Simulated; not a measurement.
# YI: one candidate of a structure search

The task: take a trial cell of YI to zero force and stress.

Method: DFT PBE, scalar-relativistic, plane waves, PAW.

**1. The starting structure**

The structure is cubic, space group Fm-3m (No. 225). Conventional cell: a = 6.075 Å, b = 6.075 Å, c = 6.075 Å, α = 90.00°, β = 90.00°, γ = 90.00°. Y (site symmetry m-3m) has 6 I at 3.04 Å as nearest neighbours. I (site symmetry m-3m) has 6 Y at 3.04 Å as nearest neighbours.

Coordinates:

```cif
data_structure
_symmetry_space_group_name_H-M 'Fm-3m'
_symmetry_Int_Tables_number 225
_cell_length_a 6.0748
_cell_length_b 6.0748
_cell_length_c 6.0748
_cell_angle_alpha 90.000
_cell_angle_beta 90.000
_cell_angle_gamma 90.000
_cell_volume 224.18
loop_
_atom_site_label
_atom_site_type_symbol
_atom_site_symmetry_multiplicity
_atom_site_Wyckoff_symbol
_atom_site_fract_x
_atom_site_fract_y
_atom_site_fract_z
_atom_site_occupancy
Y1 Y 4 a 0.00000 0.00000 0.00000 1
I1 I 4 b 0.50000 0.00000 0.00000 1
```

The cell is invented: species swapped into a database cell of CuBr (Fm-3m, No. 225), with Y on the Cu sites and I on the Br sites. Its size is a rough estimate.

**2. A first look at the guess**

Input file input.yaml:

```yaml
crystal:
  lattice:
    - [0.0, 3.03739029, 3.03739029]
    - [3.03739029, 0.0, 3.03739029]
    - [3.03739029, 3.03739029, 0.0]
  atoms:
    - { symbol: "Y", position: [0.0, 0.0, 0.0] }
    - { symbol: I, position: [0.5, 0.5, 0.5] }
basis:
  ecutwfc: 420
kpoints:
  mp_grid: { grid: [6, 6, 6] }
hamiltonian:
  xc: pbe
scf:
  occupations: { method: gaussian, width: 0.1 }
  lower_state_search: "off"
output:
  forces: true
  stress: true
  eigenvalues: true
```

Started as:

```console
$ dft run input.yaml --threads 1 --pin off --max-ram 2048MiB --backend cpu --events-out ev --progress --plain --runs-dir out
```

The log of the run (excerpt; [...] marks lines left out):

```text
[...]
SCF converged after 7 iterations
Free energy (F): -11362.391621 eV
[...]
E sigma→0 (E₀):  -11362.384985 eV
Entropy (-TS):   -0.013271 eV (-6.636 meV/atom)
Fermi energy:    13.328431 eV
[...]
--- Forces (eV/Å), atoms counted from 1 ---
  atom   1  Y     -0.00000000     0.00000000     0.00000000
  atom   2  I      0.00000000    -0.00000000    -0.00000000
[...]
--- Stress (GPa, compression-positive) ---
        3.429486       0.000000      -0.000000
       -0.000000       3.429486       0.000000
        0.000000       0.000000       3.429486
  P = ⅓ Tr σ = 3.4295 GPa (34.295 kbar)
--- Band table (eV; the first three rows and the last of 16) ---
  k-point 0: bands = ["-34.8001", "-34.8001", "-34.7773", "-34.7773", "-34.7773", "-30.5343", "-10.5798", "-10.5798", "-10.5798", "-3.0887", "8.5361", "8.5361", "8.5361", "12.4821", "12.4821", "12.4821", "13.0052", "13.0622", "13.0622", "17.9300", "22.9485", "22.9485"]
[...]
```

Wall time 1.3 s (1 thread of Arm Neoverse V2, shared host); peak memory 0.3 GiB.

Read-out: pressure 3.4 GPa, largest force 0.00 eV/Å, gap on this mesh none (metal). The coarse relaxation is skipped.

**3. Relaxation on the finer mesh**

Edit input.yaml of step 2 so:

```diff
@@ -11,3 +11,3 @@
 kpoints:
-  mp_grid: { grid: [6, 6, 6] }
+  mp_grid: { grid: [16, 16, 16] }
 hamiltonian:
@@ -16,3 +16,2 @@
   occupations: { method: gaussian, width: 0.1 }
-  lower_state_search: "off"
 output:
@@ -21 +20,10 @@
   eigenvalues: true
+  write_density: true
+  write_potential: true
+  elf: true
+  volumetric_format: npy
+relax:
+  adjacent_minimum: "off"
+  f_tol: 0.01
+  max_steps: 80
+  cell: { stress_tol: 0.05 }
```

Started as:

```console
$ dft run input.yaml --threads 1 --pin off --max-ram 2048MiB --backend cpu --events-out ev --progress --plain --runs-dir out
```

The log of the run:

```text
Warning: RAYON_NUM_THREADS=1 ignored (pool sized by the plan → 1); use --threads N
Engine: dft, aarch64-unknown-linux-gnu
Pseudopotentials: kind: paw
Pseudopotential: Y, paw, valence charge 11, recommended cutoff 420 eV (normal), Y.paw
Pseudopotential: I, paw, valence charge 17, recommended cutoff 420 eV (normal), I.paw
Functional definition: PBE
  parameter kappa = 0.804
  parameter beta = 0.06672455060314922
  exchange = pbe_x(kappa = kappa, mu = beta*pi^2/3)
  correlation = pbe_c(beta = beta)
Crystal: 2 atoms, lattice volume = 56.044 Å³
Basis set: ecut = 420 eV, 1067 PW (Γ), exchange–correlation on 60×60×60 points (8 copies of the dense FFT grid, shifted against one another)
Bands: 18, of which v1, the nominal top of the filled ones, is band 14 counted from 1 (13 counted from 0)
Symmetry: 48 space group operations
Space group: Fm-3m (ITA 225), of the structure as read, at distance tolerance 3.8e-5 Å
k-points: 145 of 4096
Non-local potential: Y, projectors of the file, l = 0: 3, l = 1: 2, l = 2: 2, l = 3: 1
Non-local potential: I, projectors of the file, l = 0: 2, l = 1: 2, l = 2: 2, l = 3: 2
PAW form: soft (Blöchl's): semilocal exchange-correlation on the pseudo side does not see the compensation charge
PAW one-centre angular grid: Y, 590 points (default); XC on 64 Gauss nodes
PAW one-centre angular grid: I, 590 points (default); XC on 64 Gauss nodes
Initial density: superposition of atomic densities (neutral atoms: chi_scale 0, normalization atom), corrected by the library's trained network
Initial wavefunctions: pseudopotential atomic-orbital guess
Functional: x = pbe(κ = 0.804, μ = 0.2195149727645171), c = pbe(β = 0.06672455060314922)
SCF iter   1: F=—  HF=-11362.413973 eV  |F-HF|=—  |Δ(HF+E_count)|=         —  Δρ=2.26e-3  dr2=1.66e-3  ethr=1.77e-3  ⟨swp⟩=6.8  Hψ=31121  notcnv=0
automatic band count: the SCF goes on with 22 bands, as 18 were too few: the levels above may hold too much charge
preconditioner: auto → Kerker (q_TF=auto, 2.430 Å⁻¹)  [metal: Δε(μ)=0.003 eV  Ē_g=8.291 eV  σ=0.100 eV  W_gap=0.02  n_scr=14 (ndim 8)  ℏωp=14.0 eV  f_vac=0.000  D(μ)=2.19/eV (n_scr^D=14)]
SCF iter   2: F=—  HF=-11362.412643 eV  |F-HF|=—  |Δ(HF+E_count)|=   1.33e-3  Δρ=1.21e-3  dr2=3.89e-4  ethr=5.94e-6  ⟨swp⟩=2.8  Hψ=6817  notcnv=0
SCF iter   3: F=—  HF=-11362.412817 eV  |F-HF|=—  |Δ(HF+E_count)|=   1.74e-4  Δρ=3.79e-4  dr2=6.02e-5  ethr=1.39e-6  ⟨swp⟩=2.9  Hψ=4913  notcnv=0
SCF iter   4: F=—  HF=-11362.412826 eV  |F-HF|=—  |Δ(HF+E_count)|=   8.53e-6  Δρ=1.30e-4  dr2=1.21e-5  ethr=2.15e-7  ⟨swp⟩=2.1  Hψ=4874  notcnv=0
SCF iter   5: F=—  HF=-11362.412825 eV  |F-HF|=—  |Δ(HF+E_count)|=   1.13e-6  Δρ=4.04e-5  dr2=1.64e-6  ethr=4.33e-8  ⟨swp⟩=2.2  Hψ=3757  notcnv=0
SCF iter   6: F=—  HF=-11362.412824 eV  |F-HF|=—  |Δ(HF+E_count)|=   2.73e-7  Δρ=1.46e-5  dr2=2.47e-7  ethr=5.85e-9  ⟨swp⟩=2.0  Hψ=3455  notcnv=0
SCF iter   7: F=-11362.412824 eV  HF=-11362.412824 eV  |F-HF|=3.28e-8  |Δ(HF+E_count)|=   6.91e-8  Δρ=5.74e-6  dr2=4.07e-8  ethr=3.57e-10  ⟨swp⟩=12.4  Hψ=20834  notcnv=0
SCF 1 converged in 7 iterations: F = -11362.412824 eV  dr2 = 4.07e-8
relax step   1: F+E_penalty+E_count = -11362.41282429 eV  Δ(F+E_penalty+E_count) = +0.000e0 eV  max|allowed force component| = 1.462e-28 eV/Å  Δτ_max = 0.0000 Å  P = +3.455 GPa  Ω = 56.044 Å³  (7 SCF iters, dr2 threshold 1.00e-7 eV, accepted)
Crystal: 2 atoms, lattice volume = 61.664 Å³
Basis set: ecut = 420 eV, 1243 PW (Γ), exchange–correlation on 60×60×60 points (8 copies of the dense FFT grid, shifted against one another)
Bands: 22, of which v1, the nominal top of the filled ones, is band 14 counted from 1 (13 counted from 0)
Initial density: handed on by an earlier stage of this run
Initial wavefunctions: those handed on with the density
iter 1 solved again at ethr=1.93e-4 eV; its pass at ethr=3.10e-3 eV (dr2=5.41e-2 eV) is discarded
SCF iter   1: F=—  HF=-11362.461314 eV  |F-HF|=—  |Δ(HF+E_count)|=         —  Δρ=5.89e-3  dr2=5.51e-2  ethr=1.93e-4  ⟨swp⟩=1.4  Hψ=18834  notcnv=0
preconditioner: auto → Kerker (q_TF=auto, 2.392 Å⁻¹)  [metal: Δε(μ)=0.013 eV  Ē_g=7.873 eV  σ=0.100 eV  W_gap=0.07  n_scr=14 (ndim 8)  ℏωp=13.4 eV  f_vac=0.000  D(μ)=2.24/eV (n_scr^D=14)]
SCF iter   2: F=—  HF=-11362.448134 eV  |F-HF|=—  |Δ(HF+E_count)|=   1.32e-2  Δρ=3.40e-3  dr2=1.83e-2  ethr=1.93e-4  ⟨swp⟩=1.8  Hψ=3560  notcnv=0
SCF iter   3: F=—  HF=-11362.442169 eV  |F-HF|=—  |Δ(HF+E_count)|=   5.96e-3  Δρ=5.78e-4  dr2=1.73e-4  ethr=6.53e-5  ⟨swp⟩=2.0  Hψ=4001  notcnv=0
SCF iter   4: F=—  HF=-11362.442215 eV  |F-HF|=—  |Δ(HF+E_count)|=   4.57e-5  Δρ=1.98e-4  dr2=2.20e-5  ethr=6.18e-7  ⟨swp⟩=2.0  Hψ=4381  notcnv=0
SCF iter   5: F=—  HF=-11362.442220 eV  |F-HF|=—  |Δ(HF+E_count)|=   5.73e-6  Δρ=3.85e-5  dr2=1.38e-6  ethr=7.86e-8  ⟨swp⟩=2.8  Hψ=4981  notcnv=0
SCF iter   6: F=-11362.442221 eV  HF=-11362.442221 eV  |F-HF|=1.58e-9  |Δ(HF+E_count)|=   1.94e-7  Δρ=6.47e-6  dr2=4.26e-8  ethr=7.14e-10  ⟨swp⟩=12.4  Hψ=22624  notcnv=0
SCF 2 converged in 6 iterations: F = -11362.442221 eV  dr2 = 4.26e-8
relax step   2: F+E_penalty+E_count = -11362.44222064 eV  Δ(F+E_penalty+E_count) = -2.940e-2 eV  max|allowed force component| = 1.591e-29 eV/Å  Δτ_max = 0.0000 Å  P = -1.274 GPa  Ω = 61.664 Å³  energy of the carried Pulay correction = -4.729e-4 eV  (6 SCF iters, dr2 threshold 2.00e-7 eV, accepted)
Crystal: 2 atoms, lattice volume = 60.042 Å³
Basis set: ecut = 420 eV, 1211 PW (Γ), exchange–correlation on 60×60×60 points (8 copies of the dense FFT grid, shifted against one another)
iter 1 solved again at ethr=1.48e-5 eV; its pass at ethr=3.10e-3 eV (dr2=4.13e-3 eV) is discarded
SCF iter   1: F=—  HF=-11362.451431 eV  |F-HF|=—  |Δ(HF+E_count)|=         —  Δρ=1.66e-3  dr2=4.18e-3  ethr=1.48e-5  ⟨swp⟩=1.6  Hψ=18170  notcnv=0
preconditioner: auto → Kerker (q_TF=auto, 2.403 Å⁻¹)  [metal: Δε(μ)=0.005 eV  Ē_g=7.866 eV  σ=0.100 eV  W_gap=0.03  n_scr=14 (ndim 8)  ℏωp=13.6 eV  f_vac=0.000  D(μ)=2.21/eV (n_scr^D=14)]
SCF iter   2: F=—  HF=-11362.450424 eV  |F-HF|=—  |Δ(HF+E_count)|=   1.01e-3  Δρ=9.47e-4  dr2=1.36e-3  ethr=1.48e-5  ⟨swp⟩=1.1  Hψ=3216  notcnv=0
SCF iter   3: F=—  HF=-11362.449979 eV  |F-HF|=—  |Δ(HF+E_count)|=   4.45e-4  Δρ=1.55e-4  dr2=1.29e-5  ethr=4.85e-6  ⟨swp⟩=2.0  Hψ=3728  notcnv=0
SCF iter   4: F=—  HF=-11362.449983 eV  |F-HF|=—  |Δ(HF+E_count)|=   3.98e-6  Δρ=5.18e-5  dr2=1.40e-6  ethr=4.61e-8  ⟨swp⟩=2.0  Hψ=4335  notcnv=0
SCF iter   5: F=-11362.449984 eV  HF=-11362.449984 eV  |F-HF|=5.26e-9  |Δ(HF+E_count)|=   3.80e-7  Δρ=9.68e-6  dr2=8.05e-8  ethr=7.14e-10  ⟨swp⟩=12.2  Hψ=22449  notcnv=0
SCF 3 converged in 5 iterations: F = -11362.449984 eV  dr2 = 8.05e-8
relax step   3: F+E_penalty+E_count = -11362.44998376 eV  Δ(F+E_penalty+E_count) = -7.763e-3 eV  max|allowed force component| = 7.073e-29 eV/Å  Δτ_max = 0.0000 Å  P = -0.198 GPa  Ω = 60.042 Å³  energy of the carried Pulay correction = -3.411e-4 eV  (5 SCF iters, dr2 threshold 2.00e-7 eV, accepted)
Crystal: 2 atoms, lattice volume = 59.753 Å³
iter 1 solved again at ethr=4.31e-7 eV; its pass at ethr=3.10e-3 eV (dr2=1.21e-4 eV) is discarded
SCF iter   1: F=—  HF=-11362.450217 eV  |F-HF|=—  |Δ(HF+E_count)|=         —  Δρ=2.98e-4  dr2=1.35e-4  ethr=4.31e-7  ⟨swp⟩=2.0  Hψ=17011  notcnv=0
preconditioner: auto → Kerker (q_TF=auto, 2.404 Å⁻¹)  [metal: Δε(μ)=0.012 eV  Ē_g=7.919 eV  σ=0.100 eV  W_gap=0.07  n_scr=14 (ndim 8)  ℏωp=13.6 eV  f_vac=0.000  D(μ)=2.20/eV (n_scr^D=14)]
SCF iter   2: F=—  HF=-11362.450185 eV  |F-HF|=—  |Δ(HF+E_count)|=   3.21e-5  Δρ=1.72e-4  dr2=4.53e-5  ethr=4.31e-7  ⟨swp⟩=1.1  Hψ=3228  notcnv=0
SCF iter   3: F=—  HF=-11362.450171 eV  |F-HF|=—  |Δ(HF+E_count)|=   1.35e-5  Δρ=2.88e-5  dr2=4.03e-7  ethr=1.62e-7  ⟨swp⟩=2.0  Hψ=3728  notcnv=0
SCF iter   4: F=-11362.450171 eV  HF=-11362.450171 eV  |F-HF|=4.65e-9  |Δ(HF+E_count)|=   1.91e-7  Δρ=9.64e-6  dr2=5.20e-8  ethr=3.50e-10  ⟨swp⟩=11.3  Hψ=21498  notcnv=0
SCF 4 converged in 4 iterations: F = -11362.450171 eV  dr2 = 5.20e-8
relax step   4: F+E_penalty+E_count = -11362.45017137 eV  Δ(F+E_penalty+E_count) = -1.876e-4 eV  max|allowed force component| = 9.335e-30 eV/Å  Δτ_max = 0.0000 Å  P = +0.018 GPa  Ω = 59.753 Å³  energy of the carried Pulay correction = -3.172e-4 eV  (4 SCF iters, dr2 threshold 9.80e-8 eV, accepted)
Initial wavefunctions: pseudopotential atomic-orbital guess (no wavefunctions were taken with the density)
iter 1 solved again at ethr=1.13e-6 eV; its pass at ethr=3.10e-3 eV (dr2=3.16e-4 eV) is discarded
SCF iter   1: F=—  HF=-11362.447121 eV  |F-HF|=—  |Δ(HF+E_count)|=         —  Δρ=8.01e-4  dr2=9.05e-6  ethr=1.13e-6  ⟨swp⟩=3.0  Hψ=24693  notcnv=0
preconditioner: auto → Kerker (q_TF=auto, 2.404 Å⁻¹)  [metal: Δε(μ)=0.013 eV  Ē_g=7.925 eV  σ=0.100 eV  W_gap=0.07  n_scr=14 (ndim 8)  ℏωp=13.6 eV  f_vac=0.000  D(μ)=2.19/eV (n_scr^D=14)]
SCF iter   2: F=—  HF=-11362.449604 eV  |F-HF|=—  |Δ(HF+E_count)|=   2.48e-3  Δρ=4.06e-4  dr2=2.12e-6  ethr=3.23e-8  ⟨swp⟩=2.0  Hψ=3780  notcnv=0
SCF iter   3: F=—  HF=-11362.450443 eV  |F-HF|=—  |Δ(HF+E_count)|=   8.39e-4  Δρ=1.90e-5  dr2=1.08e-8  ethr=7.57e-9  ⟨swp⟩=2.0  Hψ=3624  notcnv=0
SCF iter   4: F=—  HF=-11362.450445 eV  |F-HF|=—  |Δ(HF+E_count)|=   1.77e-6  Δρ=1.45e-6  dr2=1.58e-9  ethr=3.87e-11  ⟨swp⟩=2.2  Hψ=4220  notcnv=0
SCF iter   5: F=—  HF=-11362.450445 eV  |F-HF|=—  |Δ(HF+E_count)|=  2.73e-10  Δρ=4.73e-7  dr2=2.43e-10  ethr=5.64e-12  ⟨swp⟩=1.4  Hψ=3445  notcnv=0
SCF iter   6: F=—  HF=-11362.450445 eV  |F-HF|=—  |Δ(HF+E_count)|=  3.64e-12  Δρ=2.00e-7  dr2=4.77e-11  ethr=1.00e-12  ⟨swp⟩=1.4  Hψ=3480  notcnv=0
SCF iter   7: F=-11362.450445 eV  HF=-11362.450445 eV  |F-HF|=3.64e-12  |Δ(HF+E_count)|=  3.64e-12  Δρ=5.89e-8  dr2=3.80e-12  ethr=1.00e-12  ⟨swp⟩=7.2  Hψ=14318  notcnv=0
SCF 5 converged in 7 iterations: F = -11362.450445 eV  dr2 = 3.80e-12
relax step   5: F+E_penalty+E_count = -11362.45044520 eV  Δ(F+E_penalty+E_count) = -2.738e-4 eV  max|allowed force component| = 1.933e-29 eV/Å  Δτ_max = 0.0000 Å  P = +0.014 GPa  Ω = 59.753 Å³  stress off target by 1.37e-2 GPa  SCF on the basis re-selected at this cell (its energy is not comparable with the rows above)  (7 SCF iters)
basis re-selected at this cell: Δ(F+E_penalty+E_count) = -2.738e-4 eV, ΔP = -0.004 GPa vs the last step (what re-selecting the basis moved, of the pressure what is left beyond the Pulay correction that the steps carried, after the strain that the cell walked since its last selection, with what the two solves' SCF thresholds leave and, on support functions, any second-order correction that the steps lacked; it is no measure of the basis error at this ecutwfc). This SCF's stress stands 1.37e-2 GPa from its target on what of the cell is left free (relax.cell.stress_tol is 5.00e-2 GPa) and its largest allowed force component is 1.93e-29 eV/Å (relax.f_tol is 1.00e-2 eV/Å): within both
SCF converged after 7 iterations
Free energy (F): -11362.450445 eV
Harris-Foulkes:  -11362.450445 eV  (|F-HF|=3.64e-12)
Internal energy: -11362.439468 eV  (E = F + TS)
E sigma→0 (E₀):  -11362.444957 eV
Entropy (-TS):   -0.010977 eV (-5.489 meV/atom)
Fermi energy:    12.386480 eV
--- Per-component energies (eV) ---
  E_band       = -435.639996
  E_kinetic    = 497.182618
  E_local      = -2349.574590  (includes V_loc(G=0)·N_el)
  E_nonlocal   = -40.060809
  E_hartree    = 1128.440986
  E_xc         = -302.266653
  E_vxc        = -329.121993  (∫ρ·V_xc dr)
  E_paw        = -7642.480213  (= ΣΔE_a)
  E_vpaw       = -470.947221  (= ΣTr[D̂ρ^β])
  E_aug_tail   = -0.000018  (compensation charges beyond the density's cutoff)
  E_ewald      = -2653.680789
  E_smearing   = -0.010977  (= −TS)
  E_closure    = 0.000000  (closes the sum)
  Σ components = -11362.450445   (vs F -11362.450445, Δ=0.00e0)
--- Forces (eV/Å), atoms counted from 1 ---
  atom   1  Y     -0.00000000     0.00000000     0.00000000
  atom   2  I      0.00000000    -0.00000000    -0.00000000
  max |Σ_I F_I| component: 3.71e-29 eV/Å
--- Stress (GPa, compression-positive) ---
        0.013706       0.000000      -0.000000
        0.000000       0.013706       0.000000
       -0.000000       0.000000       0.013706
  P = ⅓ Tr σ = 0.0137 GPa (0.137 kbar)
--- Band table (eV; the first three rows and the last of 145) ---
  k-point 0: bands = ["-35.6334", "-35.6334", "-35.6140", "-35.6140", "-35.6140", "-31.6196", "-11.6418", "-11.6418", "-11.6418", "-3.7866", "7.6191", "7.6191", "7.6191", "11.6617", "11.6617", "11.6617", "11.7461", "12.1796", "12.1796", "17.0449", "21.4953", "21.4953"]
  k-point 1: bands = ["-35.6334", "-35.6334", "-35.6140", "-35.6140", "-35.6140", "-31.6194", "-11.6471", "-11.6420", "-11.6420", "-3.7635", "7.4338", "7.5532", "7.5532", "11.6706", "11.7195", "11.7195", "11.9647", "12.2975", "12.2975", "17.1781", "20.7078", "21.0763"]
  k-point 2: bands = ["-35.6334", "-35.6334", "-35.6140", "-35.6139", "-35.6139", "-31.6188", "-11.6623", "-11.6425", "-11.6425", "-3.6972", "6.9811", "7.3802", "7.3802", "11.6799", "11.8772", "11.8772", "12.5416", "12.6385", "12.6385", "17.5293", "19.8073", "20.3760"]
  k-point 144: bands = ["-35.6340", "-35.6333", "-35.6138", "-35.6138", "-35.6135", "-31.6115", "-11.7049", "-11.7049", "-11.6868", "-3.2289", "6.0429", "6.0429", "6.0473", "12.3717", "12.3717", "13.1170", "14.1048", "14.5219", "17.0391", "17.0525", "18.0040", "18.0040"]
--- Relaxed structure (4 steps of the walk, 4 accepted, 1 SCFs on fresh bases) ---
  F+E_penalty+E_count = -11362.45044520 eV   max|allowed force component| = 1.933e-29 eV/Å   (the final SCF, on the basis selected at the relaxed cell)
  cell:  # Å, volume = 59.7529 Å³
    - [2.5827055171417798e-34, 3.1029617741769995, 3.1029617741769995]
    - [3.1029617741769995, 1.2958179183189762e-33, 3.1029617741769995]
    - [3.1029617741769995, 3.1029617741769995, -1.273843008223899e-34]
  atoms:
    - { symbol: Y, position: [-8.877034772315605e-34, 1.1836046363087202e-33, 2.536295649235247e-34] }
    - { symbol: I, position: [0.5, 0.5, 0.5] }
```

Run time: 39 s. Hardware: 1 thread of Arm Neoverse V2, shared host; peak memory 0.45 GiB.

The steps of the relaxation:

| step | energy from step 1 (eV/cell) | largest force component (eV/Å) | pressure (GPa) | volume (Å³) |
| --- | --- | --- | --- | --- |
| 1 | 0.0000 | 0.0000 | 3.45 | 56.04 |
| 2 | -0.0294 | 0.0000 | -1.27 | 61.66 |
| 3 | -0.0372 | 0.0000 | -0.20 | 60.04 |
| 4 | -0.0373 | 0.0000 | 0.02 | 59.75 |
| 5 | -0.0376 | 0.0000 | 0.01 | 59.75 |

Step 1 is the start. Step 5 repeats the geometry before it on a plane-wave basis chosen anew for that cell, so its energy need not be comparable with the rows above.

Lengths and angles in the start's conventional setting:

|  | before | after | change |
| --- | --- | --- | --- |
| a (Å) | 6.075 | 6.206 | +2.2 % |
| b (Å) | 6.075 | 6.206 | +2.2 % |
| c (Å) | 6.075 | 6.206 | +2.2 % |
| volume (Å³/atom) | 28.02 | 29.88 | +6.6 % |
| shortest distance (Å) | 3.037 | 3.103 | +2.2 % |
| space group (0.01 Å) | Fm-3m | Fm-3m | same |

The run keeps the 48 symmetry operations of the start, so it could not have lowered the symmetry.

The maps below are laid out on this run's own conventional cell (a, b, c = 6.206, 6.206, 6.206 Å).

Density in a lattice plane of the grid's cell (edges 6.21 and 6.21 Å, at 0.000 of the third edge), which holds Y and I.

Ten even steps from ' ' (0.07 e/Å³) to '@' (19.09 e/Å³):
```
......              ::++##++::              ....
....                  ......                  ..
                                                
                                                
                                                
                                                
                                                
....                  ......                  ..
##++::              ..........              ::++
@@##--              ..........              --##
##++::              ..........              ::++
....                  ......                  ..
                                                
                                                
                                                
                                                
                                                
....                  ......                  ..
......              ::++##++::              ....
......              --##@@##--              ....
```
Columns run along the first of these edges and rows up along the second, over one cell in 24 and 20 even steps from the bottom left corner. Atoms in the plane (fractional): Y at (0.00, 0.00), Y at (0.50, 0.50), I at (0.00, 0.50), I at (0.50, 0.00).

ELF in the same plane.

Ten even steps from ' ' (0.09) to '@' (0.84):
```
##%%@@%%::  ::####**==::..::==**####::  ::%%@@%%
@@@@@@**..  ::**####**++==++**####**::  ..**@@@@
++++--..    ..==##################==..    ..--++
            ..::==**##########**==::..          
::::::......  ......::::::::::......  ......::::
######**==::..                      ..::==**####
##########==..    ..--++++++--..    ..==########
==++**####**::  ..**@@@@@@@@@@**..  ::**####**++
..::==**####::  ::%%@@%%##%%@@%%::  ::####**==::
%%::--**####::  --@@@@**--**@@@@--  ::####**--::
..::==**####::  ::%%@@%%##%%@@%%::  ::####**==::
==++**####**::  ..**@@@@@@@@@@**..  ::**####**++
##########==..    ..--++++++--..    ..==########
######**==::..                      ..::==**####
::::::......  ......::::::::::......  ......::::
            ..::==**##########**==::..          
++++--..    ..==##################==..    ..--++
@@@@@@**..  ::**####**++==++**####**::  ..**@@@@
##%%@@%%::  ::####**==::..::==**####::  ::%%@@%%
--**@@@@--  ::####**--::%%::--**####::  --@@@@**
```
Columns run along the first of these edges and rows up along the second, over one cell in 24 and 20 even steps from the bottom left corner. Atoms in the plane (fractional): Y at (0.00, 0.00), Y at (0.50, 0.50), I at (0.00, 0.50), I at (0.50, 0.00).

Both are smooth fields of the valence electrons: close to the nuclei they are not physical.

The highest ELF values outside the cores: 0.70 on the I–Y line, 1.2 Å from I; 0.69 beside I, off the lines to its neighbours, 1.2 Å from I.

(Continued in part 2 of 2.)
